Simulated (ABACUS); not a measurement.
## ZrB under changes of volume

One of the cells (12.568 Å³/atom); the others are scaled copies at fixed shape and fractional positions:

```
CELL_PARAMETERS angstrom
0.00000 2.32500 2.32500
2.32500 0.00000 2.32500
2.32500 2.32500 0.00000
ATOMIC_POSITIONS crystal
Zr 0.00000 0.00000 0.00000
B 0.50000 0.50000 0.50000
```

| Item | Value |
| --- | --- |
| Program | ABACUS 3.10.1 |
| Functional | PBE |
| Potentials or basis | PseudoDojo NC SR 0.4.1 PBE standard |
| Cutoff | 1361 eV |
| Density cutoff | 5442 eV |
| Basis | DZP LCAO (the cutoffs set its grid) |
| k mesh | 10 × 10 × 10 |
| Occupations | fermi-dirac, width 0.05 eV |
| Spin | no spin polarisation |

| volume (Å³/atom) | energy over the lowest point (meV/atom) | pressure (GPa) |
| --- | --- | --- |
| 11.814 | 340.09 | 54.9 |
| 12.065 | 259.59 | 47.9 |
| 12.317 | 189.68 | 41.4 |
| 12.568 | ? | ? |
| 12.819 | 78.38 | 30.0 |
| 13.071 | 35.43 | 25.0 |
| 13.322 | 0.00 | 20.4 |

Task: What does the run at 12.568 Å³/atom give?

Result: Energy over the lowest point 129.55 meV/atom; pressure 35.5 GPa.

Worked out: A Birch-Murnaghan fit of order 3 (a polynomial in V^(-2/3)) to the other rows has no minimum within the range. It gives 129.56 meV/atom at 12.568 Å³/atom, against the run's 129.55, and -dE/dV = 35.4 GPa, against 35.5.

Energies are extrapolated to zero smearing.

Caveats: the atomic orbitals were generated for these runs and aren't a published set; the basis of atomic orbitals isn't converged, which shifts pressures, moduli and gaps.

Cost: 7 timed runs behind this (PBE equation of state; inputs of 2 atoms) needed 6.5 to 10 s of wall time each (median 8.5 s), on 4 MPI ranks of AMD EPYC 7B13 (Zen 3). Launch command: `OMP_NUM_THREADS=1 mpirun -np 4 abacus > log`. The hosts were shared with other jobs.
